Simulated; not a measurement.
# SnSe (NiAs type): Wannier functions and tight-binding models

Where do the localised orbitals of SnSe (NiAs type) sit, how far are they spread, and how do the settings change that? The runs, in order: PBE, anion s p, 6×6×2; PBE, anion s p, 6×6×4; PBE, anion p, 6×6×2; PBE, all s p, disentangled, 6×6×2; r2SCAN, anion s p, 6×6×2; r2SCAN, anion p, 6×6×2 (level, trial orbitals, Wannier mesh).

Program: an electronic-structure code. Level of theory: plane waves, PAW. These are calculated values, not measurements.

1 further run of the same task is left out (it didn't finish).

### Step 1. The structure to begin with

It takes space group P6_3/mmc (No. 194, hexagonal). Conventional cell: a = 4.138 Å, b = 4.138 Å, c = 7.484 Å, α = 90.00°, β = 90.00°, γ = 120.00°. Sn (site symmetry -3m) has 6 Se at 3.03 Å as nearest neighbours. Se (site symmetry -6m2) has 6 Sn at 3.03 Å as nearest neighbours.

As a file:

```cif
data_structure
_symmetry_space_group_name_H-M 'P6_3/mmc'
_symmetry_Int_Tables_number 194
_cell_length_a 4.1382
_cell_length_b 4.1382
_cell_length_c 7.4841
_cell_angle_alpha 90.000
_cell_angle_beta 90.000
_cell_angle_gamma 120.000
_cell_volume 110.99
loop_
_atom_site_label
_atom_site_type_symbol
_atom_site_symmetry_multiplicity
_atom_site_Wyckoff_symbol
_atom_site_fract_x
_atom_site_fract_y
_atom_site_fract_z
_atom_site_occupancy
Sn1 Sn 2 a 0.00000 0.00000 0.00000 1
Se1 Se 2 c 0.33333 0.66667 0.25000 1
```

The cell was relaxed beforehand with r2SCAN; those runs aren't shown. No run includes spin-orbit coupling, which matters for Sn.

### Step 2. PBE, anion s p, 6×6×2

Contents of input.yaml:

```yaml
crystal:
  lattice:
    - [4.1382210466, 0.0, 0.0]
    - [-2.0691105233, 3.5838045528, 0.0]
    - [0.0, 0.0, 7.4840920919]
  atoms:
    - { symbol: Sn, position: [0.0, 0.0, 0.0] }
    - { symbol: Sn, position: [0.0, 0.0, 0.5] }
    - { symbol: Se, position: [0.3333333333, 0.6666666667, 0.25] }
    - { symbol: Se, position: [0.6666666667, 0.3333333333, 0.75] }
kpoints:
  mp_grid: { grid: [6, 6, 4] }
  band_path:
    path:
      - [[0.0, 0.0, 0.0], [0.5, -8.045727560705e-17, 0.0], [0.3333333333333, 0.3333333333333, 0.0], [0.0, 0.0, 0.0], [0.0, 0.0, 0.5], [0.5, -8.045727560705e-17, 0.5], [0.3333333333333, 0.3333333333333, 0.5], [0.0, 0.0, 0.5]]
      - [[0.5, -8.045727560705e-17, 0.5], [0.5, -8.045727560705e-17, 0.0]]
      - [[0.3333333333333, 0.3333333333333, 0.5], [0.3333333333333, 0.3333333333333, 0.0]]
    npoints: 10
hamiltonian:
  xc: pbe
scf:
  occupations: { method: fermi_dirac, width: 0.02 }
  n_extra_bands: 6
output:
  forces: false
  stress: false
  eigenvalues: true
  wannier:
    kmesh: [6, 6, 2]
    projections: [{ species: Se, l: s, shell: 4 }, { species: Se, l: p, shell: 4 }]
    minimise: true
    write_hr: true
    conv_tol: 1.0e-08
    max_iter: 3000
```

On the command line:

```sh
$ dft run input.yaml --threads 4 --pin off --max-ram 3686MiB --backend cpu --events-out ev --progress --plain --runs-dir out
```

The program printed, shortened:

```text
Warning: RAYON_NUM_THREADS=4 ignored (pool sized by the plan → 4); use --threads N
scf.n_extra_bands = 6 over 30 filled bands (N_el = 60.0): the run solves 36 bands
[...]
Pseudopotentials: kind: paw
Pseudopotential: Sn, paw, valence charge 14, recommended cutoff 420 eV (normal), Sn.paw
Pseudopotential: Se, paw, valence charge 16, recommended cutoff 420 eV (normal), Se.paw
Functional definition: PBE
[...]
Crystal: 4 atoms, lattice volume = 110.993 Å³
Basis set: ecut = 420 eV, 2125 PW (Γ)
Bands: 36, of which v1, the nominal top of the filled ones, is band 30 counted from 1 (29 counted from 0)
Symmetry: 24 space group operations
Space group: P63/mmc (ITA 194), of the structure as read, at distance tolerance 4.8e-5 Å
k-points: 21 of 144
[...]
SCF iter   1: F=—  HF=-22988.083541 eV  |F-HF|=—  |Δ(HF+E_count)|=         —  Δρ=1.19e-3  dr2=1.75e-3  ethr=1.77e-3  ⟨swp⟩=7.2  Hψ=3137  notcnv=0
[...]
SCF iter   6: F=-22988.082799 eV  HF=-22988.082799 eV  |F-HF|=1.32e-9  |Δ(HF+E_count)|=   4.37e-8  Δρ=2.29e-6  dr2=4.13e-9  ethr=1.67e-10  ⟨swp⟩=6.3  Hψ=2492  notcnv=0
[...]
NSCF: frozen V_eff on 93 k-points
NSCF: frozen V_eff on 18 k-points
the Wannier pass solved 18 of the 72 points of its mesh, and has the states at the others by symmetry: states obtained by the crystal's operations at points that were solved too leave a residual of 2.50e-13 eV (read by the count's bands and the next), within 8.33e-6 eV
SCF converged after 6 iterations
Free energy (F): -22988.082799 eV
[...]
E sigma→0 (E₀):  -22988.082028 eV
Entropy (-TS):   -0.001542 eV (-0.385 meV/atom)
Fermi energy:    8.914842 eV
[...]
--- Band table (eV; the first three rows and the last of 21) ---
[...]
Wannier search: line search 1 of at most 3000: gauge-dependent spread (as the search counts it) 5.1861374 Å², largest recent change 2.7e-1 Å² and fall left 9.8e-3 Å² against conv_tol 1.0e-8 Å², 0 stops escaped
```

Run time: 7.3 s. Hardware: 4 threads of AMD EPYC (Zen 3), shared host; peak memory 0.5 GiB.

wannier.win, as written (k points left out):

```
! dft wannier90 interface
! projections by site (counted from 0) and shell: 2 4S, 3 4S, 2 4P, 3 4P
! states of the run's bands (counted from 1): 21-22, combinations of 23-30
! their least projectability: 0.6794
num_bands = 8
num_wann  = 8
num_iter  = 2000
conv_tol = 1e-8
conv_window = 5
guiding_centres = true
shell_list = 2 1
write_hr = true

begin unit_cell_cart
Ang
  4.138221046582086  0.0  0.0
  -2.069110523291043  3.5838045528155136  0.0
  0.0  0.0  7.4840920919
end unit_cell_cart

begin atoms_frac
Sn  0.0  0.0  0.0
Sn  0.0  0.0  0.5
Se  0.3333333333333333  0.6666666666666666  0.25
Se  0.6666666666666666  0.3333333333333333  0.75
end atoms_frac

mp_grid = 6 6 2
```

wannier.win names the bands that the functions span: 21-22, combinations of 23-30 (counted from 1; 30 are filled by count, though the bands overlap). Combinations are drawn from entangled bands, so such a model needn't follow any one band.

The head of wannier.spreads.toml:

```toml
omega_i_ang2 = 18.350343761750764
omega_d_ang2 = 0.029452361264238298
omega_od_ang2 = 2.4583348283894213
omega_total_ang2 = 20.838130951404423
least_projectability = 0.6794289369038032
b_vectors_match_mmn = true
n_iter = 42
converged = true
rejected_fitted_steps = 1
```

The functions (centres in Å, on-site energies from the highest level of the last filled band):

```csv
n,x,y,z,spread (Å²),on-site (eV),nearest atoms,distance (Å)
1,0.581,2.725,2.035,2.365,-6.896,Se3,0.69
2,2.069,1.195,6.140,3.323,-6.141,Se4,0.53
3,0.000,2.389,1.344,3.323,-6.141,Se3,0.53
4,-0.581,2.725,2.035,2.365,-6.896,Se3,0.69
5,0.000,1.718,2.035,2.365,-6.896,Se3,0.69
6,2.650,0.859,5.449,2.365,-6.896,Se4,0.69
7,1.488,0.859,5.449,2.365,-6.896,Se4,0.69
8,2.069,1.865,5.449,2.365,-6.896,Se4,0.69
```

The largest hoppings ⟨m, 0|H|n, R⟩, one of each Hermitian pair (signs follow the phases of the functions):

| m | n | R | distance (Å) | t (eV) |
| --- | --- | --- | --- | --- |
| 1 | 4 | 0 0 0 | 1.16 | 2.599 |
| 4 | 5 | 0 0 0 | 1.16 | -2.599 |
| 1 | 5 | 0 0 0 | 1.16 | 2.599 |
| 6 | 8 | 0 0 0 | 1.16 | 2.599 |
| 6 | 7 | 0 0 0 | 1.16 | -2.599 |
| 7 | 8 | 0 0 0 | 1.16 | 2.599 |
| 2 | 6 | 0 0 0 | 0.96 | 1.919 |
| 2 | 7 | 0 0 0 | 0.96 | 1.919 |
| 3 | 5 | 0 0 0 | 0.96 | -1.919 |
| 1 | 3 | 0 0 0 | 0.96 | 1.919 |
| 2 | 8 | 0 0 0 | 0.96 | -1.919 |
| 3 | 4 | 0 0 0 | 0.96 | -1.919 |
| 6 | 7 | 1 0 0 | 2.98 | -0.618 |
| 1 | 5 | 1 1 0 | 2.98 | 0.618 |

Interpolated bands at the corners of the path, eV from the highest level of the last filled band:

```
point      e1      e2     e3     e4     e5     e6     e7     e8
    Γ  -14.51  -13.73  -9.02  -3.43  -2.65  -2.65  -2.32  -2.32
    M  -13.55  -13.35  -6.86  -5.80  -5.28  -3.96  -2.55  -2.37
    K  -13.35  -13.35  -6.29  -5.29  -4.65  -4.65  -4.50  -4.50
    Γ  -14.51  -13.73  -9.02  -3.43  -2.65  -2.65  -2.32  -2.32
    A  -14.17  -14.17  -6.95  -6.95  -2.48  -2.48  -2.48  -2.48
    L  -13.45  -13.45  -6.38  -6.38  -4.11  -4.11  -3.41  -3.41
    H  -13.34  -13.34  -6.15  -6.15  -5.42  -5.42  -3.02  -3.02
    A  -14.17  -14.17  -6.95  -6.95  -2.48  -2.48  -2.48  -2.48
    L  -13.45  -13.45  -6.38  -6.38  -4.11  -4.11  -3.41  -3.41
    M  -13.55  -13.35  -6.86  -5.80  -5.28  -3.96  -2.55  -2.37
    H  -13.34  -13.34  -6.15  -6.15  -5.42  -5.42  -3.02  -3.02
    K  -13.35  -13.35  -6.29  -5.29  -4.65  -4.65  -4.50  -4.50
```

Along the path each interpolated band stays within 0.01, 0.02, 1.86, 1.89, 0.49, 0.31, 0.60, 0.63 eV of the nearest computed level, from the lowest band up.

Misses of an eV or more mean that the model does not follow those bands.

### Step 3. PBE, anion s p, 6×6×4

Changes to input.yaml since step 2:

```diff
@@ -28,3 +28,3 @@
   wannier:
-    kmesh: [6, 6, 2]
+    kmesh: [6, 6, 4]
     projections: [{ species: Se, l: s, shell: 4 }, { species: Se, l: p, shell: 4 }]
```

On the command line:

```sh
$ dft run input.yaml --threads 4 --pin off --max-ram 3686MiB --backend cpu --events-out ev --progress --plain --runs-dir out
```

The program printed, shortened:

```text
Warning: RAYON_NUM_THREADS=4 ignored (pool sized by the plan → 4); use --threads N
scf.n_extra_bands = 6 over 30 filled bands (N_el = 60.0): the run solves 36 bands
[...]
[... 4 set-up lines as earlier in the session ...]
[...]
Crystal: 4 atoms, lattice volume = 110.993 Å³
Basis set: ecut = 420 eV, 2125 PW (Γ)
Bands: 36, of which v1, the nominal top of the filled ones, is band 30 counted from 1 (29 counted from 0)
[... 2 set-up lines as earlier in the session ...]
k-points: 21 of 144
[...]
SCF iter   1: F=—  HF=-22988.083541 eV  |F-HF|=—  |Δ(HF+E_count)|=         —  Δρ=1.19e-3  dr2=1.75e-3  ethr=1.77e-3  ⟨swp⟩=7.2  Hψ=3137  notcnv=0
[...]
SCF iter   6: F=-22988.082799 eV  HF=-22988.082799 eV  |F-HF|=1.32e-9  |Δ(HF+E_count)|=   4.37e-8  Δρ=2.29e-6  dr2=4.13e-9  ethr=1.67e-10  ⟨swp⟩=6.3  Hψ=2492  notcnv=0
[...]
NSCF: frozen V_eff on 93 k-points
NSCF: frozen V_eff on 25 k-points
the Wannier pass solved 25 of the 144 points of its mesh, and has the states at the others by symmetry: states obtained by the crystal's operations at points that were solved too leave a residual of 2.08e-13 eV (read by the count's bands and the next), within 5.56e-6 eV
SCF converged after 6 iterations
Free energy (F): -22988.082799 eV
[...]
E sigma→0 (E₀):  -22988.082028 eV
Entropy (-TS):   -0.001542 eV (-0.385 meV/atom)
Fermi energy:    8.914842 eV
[...]
--- Band table (eV; the first three rows and the last of 21) ---
[...]
Wannier search: line search 1 of at most 3000: gauge-dependent spread (as the search counts it) 5.2128659 Å², largest recent change 3.0e-1 Å² and fall left 6.9e-3 Å² against conv_tol 1.0e-8 Å², 0 stops escaped
```

Wall time 9.8 s (4 threads of AMD EPYC (Zen 3), shared host); peak memory 0.52 GiB.

wannier.win names the bands that the functions span: 21-22, combinations of 23-30 (counted from 1; 30 are filled by count, though the bands overlap). Combinations are drawn from entangled bands, so such a model needn't follow any one band.

The head of wannier.spreads.toml:

```toml
omega_i_ang2 = 20.590016220942744
omega_d_ang2 = 0.024385411254502602
omega_od_ang2 = 2.417054042414595
omega_total_ang2 = 23.03145567461184
least_projectability = 0.6794289369038032
b_vectors_match_mmn = true
n_iter = 33
converged = true
rejected_fitted_steps = 0
```

The functions (centres in Å, on-site energies from the highest level of the last filled band):

```csv
n,x,y,z,spread (Å²),on-site (eV),nearest atoms,distance (Å)
1,0.570,2.718,2.047,2.653,-6.796,Se3,0.68
2,2.639,0.865,5.789,2.653,-6.796,Se4,0.68
3,0.000,2.389,1.335,3.557,-6.486,Se3,0.54
4,-0.570,2.718,2.047,2.653,-6.796,Se3,0.68
5,0.000,1.731,2.047,2.653,-6.796,Se3,0.68
6,2.069,1.195,5.077,3.557,-6.486,Se4,0.54
7,1.499,0.865,5.789,2.653,-6.796,Se4,0.68
8,2.069,1.853,5.789,2.653,-6.796,Se4,0.68
```

Along the path each interpolated band stays within 0.02, 0.02, 1.86, 2.12, 0.49, 0.37, 0.62, 0.62 eV of the nearest computed level, from the lowest band up.

Misses of an eV or more mean that the model does not follow those bands.

### Step 4. PBE, anion p, 6×6×2

Changes to input.yaml since step 3:

```diff
@@ -28,4 +28,4 @@
   wannier:
-    kmesh: [6, 6, 4]
-    projections: [{ species: Se, l: s, shell: 4 }, { species: Se, l: p, shell: 4 }]
+    kmesh: [6, 6, 2]
+    projections: [{ species: Se, l: p, shell: 4 }]
     minimise: true
```

On the command line:

```sh
$ dft run input.yaml --threads 4 --pin off --max-ram 3686MiB --backend cpu --events-out ev --progress --plain --runs-dir out
```

The program printed:

```text
Warning: RAYON_NUM_THREADS=4 ignored (pool sized by the plan → 4); use --threads N
scf.n_extra_bands = 6 over 30 filled bands (N_el = 60.0): the run solves 36 bands
Engine: dft, x86_64-unknown-linux-gnu
[... 4 set-up lines as earlier in the session ...]
  parameter kappa = 0.804
  parameter beta = 0.06672455060314922
  exchange = pbe_x(kappa = kappa, mu = beta*pi^2/3)
  correlation = pbe_c(beta = beta)
Crystal: 4 atoms, lattice volume = 110.993 Å³
Basis set: ecut = 420 eV, 2125 PW (Γ)
Bands: 36, of which v1, the nominal top of the filled ones, is band 30 counted from 1 (29 counted from 0)
[... 2 set-up lines as earlier in the session ...]
k-points: 21 of 144
Non-local potential: Sn, projectors of the file, l = 0: 2, l = 1: 2, l = 2: 2, l = 3: 2
Non-local potential: Se, projectors of the file, l = 0: 2, l = 1: 2, l = 2: 3, l = 3: 1
PAW form: soft (Blöchl's): semilocal exchange-correlation on the pseudo side does not see the compensation charge
PAW one-centre angular grid: Sn, 590 points (default); XC on 64 Gauss nodes
PAW one-centre angular grid: Se, 590 points (default); XC on 64 Gauss nodes
Initial density: superposition of atomic densities (neutral atoms: chi_scale 0, normalization atom), corrected by the library's trained network
Initial wavefunctions: pseudopotential atomic-orbital guess
Functional: x = pbe(κ = 0.804, μ = 0.2195149727645171), c = pbe(β = 0.06672455060314922)
SCF iter   1: F=—  HF=-22988.083541 eV  |F-HF|=—  |Δ(HF+E_count)|=         —  Δρ=1.19e-3  dr2=1.75e-3  ethr=1.77e-3  ⟨swp⟩=7.2  Hψ=3137  notcnv=0
preconditioner: auto → LDOS  [insulator: Δε(μ)=0.079 eV  Ē_g=16.473 eV  σ=0.020 eV  W_gap=0.71  n_scr=34 (ndim 8)  ℏωp=22.3 eV  f_vac=0.025  D(μ)=0.92/eV (n_scr^D=2)  ε∞_Penn≈2.8  β→1.0]
SCF iter   2: F=—  HF=-22988.083032 eV  |F-HF|=—  |Δ(HF+E_count)|=   5.10e-4  Δρ=5.91e-4  dr2=3.53e-4  ethr=2.91e-6  ⟨swp⟩=2.0  Hψ=1652  notcnv=0  defer=29
SCF iter   3: F=—  HF=-22988.082805 eV  |F-HF|=—  |Δ(HF+E_count)|=   2.27e-4  Δρ=1.37e-4  dr2=2.41e-5  ethr=5.89e-7  ⟨swp⟩=2.0  Hψ=1372  notcnv=0  defer=29
SCF iter   4: F=—  HF=-22988.082799 eV  |F-HF|=—  |Δ(HF+E_count)|=   6.37e-6  Δρ=3.98e-5  dr2=1.94e-6  ethr=4.02e-8  ⟨swp⟩=2.0  Hψ=1357  notcnv=0  defer=29
SCF iter   5: F=—  HF=-22988.082799 eV  |F-HF|=—  |Δ(HF+E_count)|=   4.36e-8  Δρ=8.81e-6  dr2=1.51e-7  ethr=3.24e-9  ⟨swp⟩=2.0  Hψ=1147  notcnv=0  defer=29
SCF iter   6: F=-22988.082799 eV  HF=-22988.082799 eV  |F-HF|=1.32e-9  |Δ(HF+E_count)|=   4.37e-8  Δρ=2.29e-6  dr2=4.13e-9  ethr=1.67e-10  ⟨swp⟩=6.3  Hψ=2492  notcnv=0
SCF 1 converged in 6 iterations: F = -22988.082799 eV  dr2 = 4.13e-9
NSCF: frozen V_eff on 93 k-points
NSCF: frozen V_eff on 18 k-points
the Wannier pass solved 18 of the 72 points of its mesh, and has the states at the others by symmetry: states obtained by the crystal's operations at points that were solved too leave a residual of 2.50e-13 eV (read by the count's bands and the next), within 8.33e-6 eV
SCF converged after 6 iterations
Free energy (F): -22988.082799 eV
Harris-Foulkes:  -22988.082799 eV  (|F-HF|=1.32e-9)
Internal energy: -22988.081257 eV  (E = F + TS)
E sigma→0 (E₀):  -22988.082028 eV
Entropy (-TS):   -0.001542 eV (-0.385 meV/atom)
Fermi energy:    8.914842 eV
--- Per-component energies (eV) ---
  E_band       = -965.701453
  E_kinetic    = 605.990711
  E_local      = -6727.203707  (includes V_loc(G=0)·N_el)
  E_nonlocal   = -1257.269648
  E_hartree    = 3531.116871
  E_xc         = -975.172686
  E_vxc        = -389.552326  (∫ρ·V_xc dr)
  E_paw        = -12087.300301  (= ΣΔE_a)
  E_vpaw       = -259.894162  (= ΣTr[D̂ρ^β])
  E_aug_tail   = -0.001235  (compensation charges beyond the density's cutoff)
  E_ewald      = -6078.241261
  E_smearing   = -0.001542  (= −TS)
  E_closure    = 0.000000  (closes the sum)
  Σ components = -22988.082799   (vs F -22988.082799, Δ=0.00e0)
--- Band table (eV; the first three rows and the last of 21) ---
  k-point 0: bands = ["-38.7837", "-38.7836", "-38.7769", "-38.7769", "-38.7769", "-38.7769", "-38.7527", "-38.7527", "-38.7527", "-38.7527", "-12.8409", "-12.8241", "-12.8241", "-12.8200", "-12.8200", "-12.8117", "-12.8117", "-12.7947", "-12.7947", "-12.7889", "-4.9173", "-4.1372", "0.5714", "3.4446", "6.1622", "6.9365", "6.9365", "7.2675", "7.2675", "8.8956", "10.0728", "11.7058", "11.7058", "11.7216", "11.7216", "13.4834"]
  k-point 1: bands = ["-38.7836", "-38.7836", "-38.7769", "-38.7769", "-38.7769", "-38.7769", "-38.7527", "-38.7527", "-38.7527", "-38.7527", "-12.8333", "-12.8233", "-12.8233", "-12.8205", "-12.8205", "-12.8094", "-12.8094", "-12.7973", "-12.7973", "-12.7965", "-4.8248", "-4.2808", "0.9231", "2.8585", "6.6709", "6.9873", "6.9873", "7.2222", "7.2222", "8.4086", "10.5853", "11.6313", "11.6313", "11.6514", "11.6514", "12.5945"]
  k-point 2: bands = ["-38.7836", "-38.7836", "-38.7769", "-38.7769", "-38.7769", "-38.7769", "-38.7527", "-38.7527", "-38.7527", "-38.7527", "-12.8218", "-12.8218", "-12.8218", "-12.8218", "-12.8149", "-12.8149", "-12.8034", "-12.8034", "-12.8034", "-12.8034", "-4.5771", "-4.5771", "1.8053", "1.8053", "7.1075", "7.1075", "7.1075", "7.1075", "7.5660", "7.5660", "11.5136", "11.5136", "11.5743", "11.5743", "11.5743", "11.5743"]
  k-point 20: bands = ["-38.7835", "-38.7835", "-38.7769", "-38.7769", "-38.7769", "-38.7769", "-38.7526", "-38.7526", "-38.7526", "-38.7526", "-12.8211", "-12.8211", "-12.8148", "-12.8148", "-12.8088", "-12.8088", "-12.8079", "-12.8079", "-12.8038", "-12.8038", "-3.7544", "-3.7544", "1.5642", "1.5642", "4.1673", "4.1673", "6.5677", "6.5677", "6.9325", "6.9325", "8.9601", "8.9601", "12.5434", "12.5434", "14.0467", "14.0467"]
Wannier search: line search 1 of at most 3000: gauge-dependent spread (as the search counts it) 0.8106961 Å², largest recent change 2.8e-2 Å² and fall left 2.2e-5 Å² against conv_tol 1.0e-8 Å², 0 stops escaped
```

Wall time 9.2 s (4 threads of AMD EPYC (Zen 3), shared host); peak memory 0.49 GiB.

wannier.win names the bands that the functions span: combinations of 23-30 (counted from 1; 30 are filled by count, though the bands overlap). Combinations are drawn from entangled bands, so such a model needn't follow any one band.

The head of wannier.spreads.toml:

```toml
omega_i_ang2 = 20.78905922445353
omega_d_ang2 = 0.03944166134675187
omega_od_ang2 = 0.7712127377823209
omega_total_ang2 = 21.599713623582605
least_projectability = 0.6794289369038018
b_vectors_match_mmn = true
n_iter = 24
converged = true
rejected_fitted_steps = 0
```

The functions (centres in Å, on-site energies from the highest level of the last filled band):

```csv
n,x,y,z,spread (Å²),on-site (eV),nearest atoms,distance (Å)
1,0.000,2.389,1.871,4.073,-4.537,Se3,0.00
2,-0.116,2.515,1.871,3.364,-4.180,Se3,0.17
3,0.112,2.263,1.871,3.364,-4.181,Se3,0.17
4,2.069,1.195,5.613,4.073,-4.537,Se4,0.00
5,1.953,1.069,5.613,3.364,-4.180,Se4,0.17
6,2.181,1.320,5.613,3.364,-4.181,Se4,0.17
```

The largest hoppings ⟨m, 0|H|n, R⟩, one of each Hermitian pair (signs follow the phases of the functions):

```
m  n      R  distance (Å)  t (eV)
3  3  1 1 0          4.14   0.571
6  6  0 1 0          4.14   0.571
5  5  1 0 0          4.14   0.507
2  2  1 0 0          4.14   0.507
1  4  0 1 0          4.44   0.420
4  1  1 0 0          4.44   0.420
1  4  0 0 0          4.44   0.420
6  5  1 1 0          3.81   0.409
2  3  0 1 0          3.81  -0.409
2  2  0 1 0          4.14   0.349
5  5  1 1 0          4.14   0.349
3  2  1 0 0          3.92   0.318
6  5  1 0 0          3.92  -0.318
6  6  1 1 0          4.14   0.222
```

Interpolated bands at the corners of the path, eV from the highest level of the last filled band:

| point | e1 | e2 | e3 | e4 | e5 | e6 |
| --- | --- | --- | --- | --- | --- | --- |
| Γ | -9.02 | -3.43 | -2.65 | -2.65 | -2.32 | -2.32 |
| M | -6.62 | -5.80 | -5.28 | -3.96 | -2.55 | -2.37 |
| K | -6.29 | -5.29 | -4.65 | -4.65 | -4.50 | -4.50 |
| Γ | -9.02 | -3.43 | -2.65 | -2.65 | -2.32 | -2.32 |
| A | -6.40 | -6.40 | -2.48 | -2.48 | -2.48 | -2.48 |
| L | -6.37 | -6.37 | -4.11 | -4.11 | -3.41 | -3.41 |
| H | -6.15 | -6.15 | -5.42 | -5.42 | -3.02 | -3.02 |
| A | -6.40 | -6.40 | -2.48 | -2.48 | -2.48 | -2.48 |
| L | -6.37 | -6.37 | -4.11 | -4.11 | -3.41 | -3.41 |
| M | -6.62 | -5.80 | -5.28 | -3.96 | -2.55 | -2.37 |
| H | -6.15 | -6.15 | -5.42 | -5.42 | -3.02 | -3.02 |
| K | -6.29 | -5.29 | -4.65 | -4.65 | -4.50 | -4.50 |

Along the path each interpolated band stays within 2.24, 2.24, 0.72, 0.39, 0.73, 0.78 eV of the nearest computed level, from the lowest band up.

Misses of an eV or more mean that the model does not follow those bands.

(Continued in part 2 of 2.)
